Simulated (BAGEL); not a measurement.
# GeNH4Cl (SMILES [NH2][GeH2][Cl]): a chain of runs

Aim: the energy (HF/def2-SV(P)), then a single-point energy (NEVPT2(2,2)/def2-SV(P)) of GeNH4Cl. 

Program for the calculation: BAGEL 1.2.2.

1 further run of the same task is left out (set aside as unsound or not needed).

## 1. Starting point

The species is GeNH4Cl (7 atoms), meant as a singlet with charge 0. As SMILES, `[NH2][GeH2][Cl]`. The Ge2–Cl3 distance was set to 2.937 Å, away from the relaxed value.

Bond lengths: N1–Ge2 1.818 Å, N1–H4 1.010 Å, N1–H5 1.010 Å, Ge2–H6 1.530 Å, Ge2–H7 1.530 Å. Angles: N1–Ge2–H6 108.7°, N1–Ge2–H7 108.7°, Ge2–N1–H4 115.0°, Ge2–N1–H5 115.0°, H6–Ge2–H7 115.1°, H4–N1–H5 109.1°. A long bond or contact: Ge2–Cl3 2.937 Å.

## 2. The energy at HF/def2-SV(P) (density fitting with svp-jkfit) (run 1)

File job.json:

```json
{ "bagel" : [

{
  "title" : "molecule",
  "basis" : "def2-sv_p_.json",
  "df_basis" : "svp-jkfit",
  "geometry" : [
    { "atom" : "N", "xyz" : [ -1.37574519,  2.33518559, -1.81629515 ] },
    { "atom" : "Ge", "xyz" : [  1.21847084,  1.36726787,  0.21686119 ] },
    { "atom" : "Cl", "xyz" : [  0.74549696, -3.88263130,  1.95492168 ] },
    { "atom" : "H", "xyz" : [ -3.09161651,  2.35653950, -0.97895750 ] },
    { "atom" : "H", "xyz" : [ -1.50046711,  1.38881075, -3.46980551 ] },
    { "atom" : "H", "xyz" : [  1.17954248,  2.99545590,  2.60547501 ] },
    { "atom" : "H", "xyz" : [  3.67568172,  1.47687199, -1.30210067 ] }
  ]
},
{
  "title" : "hf"
},
{
  "title" : "print",
  "file" : "orbitals.molden",
  "orbitals" : true
}

]}
```

The basis set def2-SV(P) is read from a file made from the Basis Set Exchange's data (not shown).

Run with:

```sh
$ BAGEL_NUM_THREADS=1 BAGEL job.json > job.out
```

The program printed:

```text
* using 1 threads per process

  ===============================================================
  ===============================================================

  *** Geometry ***

  { "atom" : "N", "xyz" : [     -1.375745,      2.335186,     -1.816295 ] },
  { "atom" : "Ge", "xyz" : [      1.218471,      1.367268,      0.216861 ] },
  { "atom" : "Cl", "xyz" : [      0.745497,     -3.882631,      1.954922 ] },
  { "atom" : "H", "xyz" : [     -3.091617,      2.356539,     -0.978958 ] },
  { "atom" : "H", "xyz" : [     -1.500467,      1.388811,     -3.469806 ] },
  { "atom" : "H", "xyz" : [      1.179542,      2.995456,      2.605475 ] },
  { "atom" : "H", "xyz" : [      3.675682,      1.476872,     -1.302101 ] },

  Number of auxiliary basis functions:      543

  Since a DF basis is specified, we compute 2- and 3-index integrals:
    o Being stored without compression. Storage requirement is 0.023 GB

  Number of basis functions:       72
  Number of electrons      :       60

    * METHOD: MOLECULE                             0.29

  *** RHF ***

  === Nuclear Repulsion ===
   235.4854355518

      * DIIS with orbital gradients will be used.

  === RHF iteration (def2-sv_p_.json) ===
      0      -2590.99430050          0.01736549           0.08
      1      -2591.11293937          0.01097832           0.08
      2      -2591.16336207          0.00134273           0.08
      3      -2591.16472474          0.00042954           0.08
      4      -2591.16489421          0.00010965           0.08
      5      -2591.16491656          0.00003476           0.08
      6      -2591.16491910          0.00000795           0.08
      7      -2591.16491919          0.00000228           0.08
      8      -2591.16491920          0.00000083           0.08
      9      -2591.16491920          0.00000037           0.08
     10      -2591.16491920          0.00000016           0.08
     11      -2591.16491920          0.00000004           0.08
     12      -2591.16491920          0.00000002           0.08
     13      -2591.16491920          0.00000001           0.08
    * SCF iteration converged.

    * Permanent dipole moment:
           (    0.208336,    -2.033443,     0.923398) a.u.

    * METHOD: HF                                   1.34

    * METHOD: PRINT                                0.01

  ===============================================================
```

It took 1.8 s on 1 thread of Arm Neoverse V1, shared host; peak memory 0.14 GiB.

## 3. The energy at NEVPT2(2,2)/def2-SV(P) (density fitting with svp-jkfit) (run 2)

File nevpt2.json:

```json
{ "bagel" : [

{
  "title" : "molecule",
  "basis" : "def2-sv_p_.json",
  "df_basis" : "svp-jkfit",
  "geometry" : [
    { "atom" : "N", "xyz" : [ -1.37574519,  2.33518559, -1.81629515 ] },
    { "atom" : "Ge", "xyz" : [  1.21847084,  1.36726787,  0.21686119 ] },
    { "atom" : "Cl", "xyz" : [  0.74549696, -3.88263130,  1.95492168 ] },
    { "atom" : "H", "xyz" : [ -3.09161651,  2.35653950, -0.97895750 ] },
    { "atom" : "H", "xyz" : [ -1.50046711,  1.38881075, -3.46980551 ] },
    { "atom" : "H", "xyz" : [  1.17954248,  2.99545590,  2.60547501 ] },
    { "atom" : "H", "xyz" : [  3.67568172,  1.47687199, -1.30210067 ] }
  ]
},
{
  "title" : "hf"
},
{
  "title" : "casscf",
  "nstate" : 1,
  "nact" : 2,
  "nclosed" : 29,
  "active" : [28, 31],
  "maxiter" : 200,
  "natocc" : true
},
{
  "title" : "nevpt2",
  "nstate" : 1,
  "nact" : 2,
  "nclosed" : 29,
  "active" : [28, 31],
  "maxiter" : 200,
  "natocc" : true,
  "ncore" : 15
},
{
  "title" : "print",
  "file" : "orbitals.molden",
  "orbitals" : true
}

]}
```

The basis set def2-SV(P) is read from a file made from the Basis Set Exchange's data (not shown).

Run with:

```sh
$ BAGEL_NUM_THREADS=1 BAGEL nevpt2.json > nevpt2.out
```

The program printed:

```text
* using 1 threads per process

  ===============================================================
  ===============================================================

  *** Geometry ***

  { "atom" : "N", "xyz" : [     -1.375745,      2.335186,     -1.816295 ] },
  { "atom" : "Ge", "xyz" : [      1.218471,      1.367268,      0.216861 ] },
  { "atom" : "Cl", "xyz" : [      0.745497,     -3.882631,      1.954922 ] },
  { "atom" : "H", "xyz" : [     -3.091617,      2.356539,     -0.978958 ] },
  { "atom" : "H", "xyz" : [     -1.500467,      1.388811,     -3.469806 ] },
  { "atom" : "H", "xyz" : [      1.179542,      2.995456,      2.605475 ] },
  { "atom" : "H", "xyz" : [      3.675682,      1.476872,     -1.302101 ] },

  Number of auxiliary basis functions:      543

  Since a DF basis is specified, we compute 2- and 3-index integrals:
    o Being stored without compression. Storage requirement is 0.023 GB

  Number of basis functions:       72
  Number of electrons      :       60

    * METHOD: MOLECULE                             0.29

  *** RHF ***

  === Nuclear Repulsion ===
   235.4854355518

      * DIIS with orbital gradients will be used.

  === RHF iteration (def2-sv_p_.json) ===
      0      -2590.99430050          0.01736549           0.09
      1      -2591.11293937          0.01097832           0.08
      2      -2591.16336207          0.00134273           0.08
      3      -2591.16472474          0.00042954           0.08
      4      -2591.16489421          0.00010965           0.08
      5      -2591.16491656          0.00003476           0.08
      6      -2591.16491910          0.00000795           0.08
      7      -2591.16491919          0.00000228           0.08
      8      -2591.16491920          0.00000083           0.08
      9      -2591.16491920          0.00000037           0.08
     10      -2591.16491920          0.00000016           0.08
     11      -2591.16491920          0.00000004           0.08
     12      -2591.16491920          0.00000002           0.08
     13      -2591.16491920          0.00000001           0.08
    * SCF iteration converged.

    * Permanent dipole moment:
           (    0.208336,    -2.033443,     0.923398) a.u.

    * METHOD: HF                                   1.38

  ---------------------------
      CASSCF calculation
  ---------------------------

    ==== Active orbitals : =====
         Orbital 28
         Orbital 31
    ============================

    * nstate   :      1
    * nclosed  :     29
    * nact     :      2
    * nvirt    :     41
  === CASSCF iteration (def2-sv_p_.json) ===

    * Using the second-order algorithm

      0  0     -2591.17088294     1.64e-03      0.02

      1  0     -2591.17807273     1.02e-03      0.43

      2  0     -2591.18232976     9.03e-04      0.46

      3  0     -2591.18288528     5.62e-04      0.47

      4  0     -2591.18297528     2.65e-04      0.45

      5  0     -2591.18299162     1.15e-04      0.46

      6  0     -2591.18299456     4.86e-05      0.45

      7  0     -2591.18299508     2.04e-05      0.47

      8  0     -2591.18299517     8.58e-06      0.45

      9  0     -2591.18299519     3.60e-06      0.48

     10  0     -2591.18299519     1.51e-06      0.46

     11  0     -2591.18299519     6.33e-07      0.47

     12  0     -2591.18299519     2.65e-07      0.43

     13  0     -2591.18299519     1.11e-07      0.45

     14  0     -2591.18299519     4.66e-08      0.42

     15  0     -2591.18299519     1.96e-08      0.40

     16  0     -2591.18299519     8.20e-09      0.38

    * Second-order optimization converged. *

     guess   0:   closed 1.                   open ..

  === FCI iteration ===

      0  0     -2591.16211854     5.63e-02      0.00
      1  0     -2591.18107359     1.25e-02      0.00
      2  0 *   -2591.18299519     2.52e-16      0.00

     * ci vector, state   0, <S^2> = 0.0000
       2.     0.9825688441
       .2    -0.1858990763

    * METHOD: CASSCF                               7.35

    * freezing 15 orbitals

  === DF-NEVPT2 calculation ===

    * 3-index integral transformation done
    * assembly done

      NEVPT2 correlation energy:   -0.4918137058      0.11

          (+0)     -0.4036211889
          (+0)'    -0.0208530834
          (+1)     -0.0218662171
          (+1)'    -0.0000000000
          (+2)     -0.0011732109
          (-1)     -0.0399615397
          (-1)'     0.0000000000
          (-2)     -0.0043384657

      NEVPT2 total energy:       -2591.6748088981

    * METHOD: NEVPT2                               0.26

    * METHOD: PRINT                                0.01

  ===============================================================
```

Run time: 9.6 s. Hardware: 1 thread of Arm Neoverse V1, shared host; peak memory 0.14 GiB.

## 4. What came out

```
                                   quantity           value
         run 1, HF/def2-SV(P): total energy  -2591.16492 Eh
        run 1, HF/def2-SV(P): dipole moment          5.70 D
          run 1, HF/def2-SV(P): HOMO energy       -10.24 eV
          run 1, HF/def2-SV(P): LUMO energy         0.74 eV
        run 1, HF/def2-SV(P): HOMO–LUMO gap        10.98 eV
run 2, NEVPT2(2,2)/def2-SV(P): total energy  -2591.67481 Eh
```
